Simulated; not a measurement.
A first try at a ladder of methods at one geometry of C2H5GeN, SMILES [GeH3][CH]1C=N1, using the program through its Python package.

Script `methods_c2h5gen.py`:
```python
"""C2H5GeN at several levels of theory."""

import dft as az

BASIS = "def2-SVP"

mol = (
    az.Crystal.molecule()
    .atom("Ge", (-0.6791, 0.9379, -0.0939))
    .atom("C", (0.6206, -0.3857, -0.4071))
    .atom("C", (0.6427, -1.3008, 0.5671))
    .atom("N", (0.1506, -1.5818, -0.6572))
    .atom("H", (-1.1995, 1.5369, -1.4881))
    .atom("H", (-1.9366, 0.3865, 0.6463))
    .atom("H", (-0.0919, 2.1313, 0.7453))
    .atom("H", (1.6143, -0.1873, -0.9547))
    .atom("H", (0.9673, -1.5832, 1.6252))
)

calc = (
    mol.calculation()
    .basis(gaussian=BASIS)
    .spin("collinear", total=3)
)

methods = ["mp2", "ccsd", "ccsd_t"]
reports = [calc.correlation(m).run(threads=1).report for m in methods]
print(f"Hartree-Fock reference {reports[0]['reference_energy_ev'] / 27.211386246:.6f} Ha")
best = reports[-1]["free_energy_ev"] - reports[-1]["reference_energy_ev"]
for method, each in zip(methods, reports):
    gained = each["free_energy_ev"] - each["reference_energy_ev"]
    print(f"{method:8s} total {each['free_energy_ev'] / 27.211386246:.6f} Ha  correlation {gained:9.4f} eV  ({100 * gained / best:.1f} % of the last)")
```

```console
$ python methods_c2h5gen.py
Traceback (most recent call last):
  File "methods_c2h5gen.py", line 27, in <module>
    reports = [calc.correlation(m).run(threads=1).report for m in methods]
               ~~~~~~~~~~~~~~~~~~~~~~~^^^^^^^^^^^
  ...
dft.GaussianBasisError: a molecule whose nuclei and cores have a total charge of 56 cannot have a net charge of 0 together with 3 unpaired electrons
$ echo $?
1
```
(Library frames cut from the traceback.)

Why does it end like this?

The fault: the count of unpaired electrons doesn't fit the count of electrons. The change:

```diff
--- before
+++ after
@@ -19,7 +19,3 @@
 
-calc = (
-    mol.calculation()
-    .basis(gaussian=BASIS)
-    .spin("collinear", total=3)
-)
+calc = mol.calculation().basis(gaussian=BASIS)
```

The mended script runs so:

Running `python methods_c2h5gen.py` prints:
```text
Hartree-Fock reference -2207.910992 Ha
mp2      total -2208.582643 Ha  correlation  -18.2766 eV  (92.9 % of the last)
ccsd     total -2208.607722 Ha  correlation  -18.9590 eV  (96.3 % of the last)
ccsd_t   total -2208.634303 Ha  correlation  -19.6823 eV  (100.0 % of the last)
```

What to keep in mind:
- Total energies depend on the basis set; only differences at equal settings carry meaning.
- The geometry is a force-field or estimated start, not a minimum of this method, and the basis set is short of its limit. A lower total doesn't mark the better method: functionals have no common bound, and MP2 and coupled cluster aren't variational.
- Inner cores stay frozen; a filled d shell under the valence of the heavier atoms is correlated with it.
- The whole script took 29 s on 1 thread of Arm Neoverse V2, with other jobs on the host, peak memory 0.47 GiB.
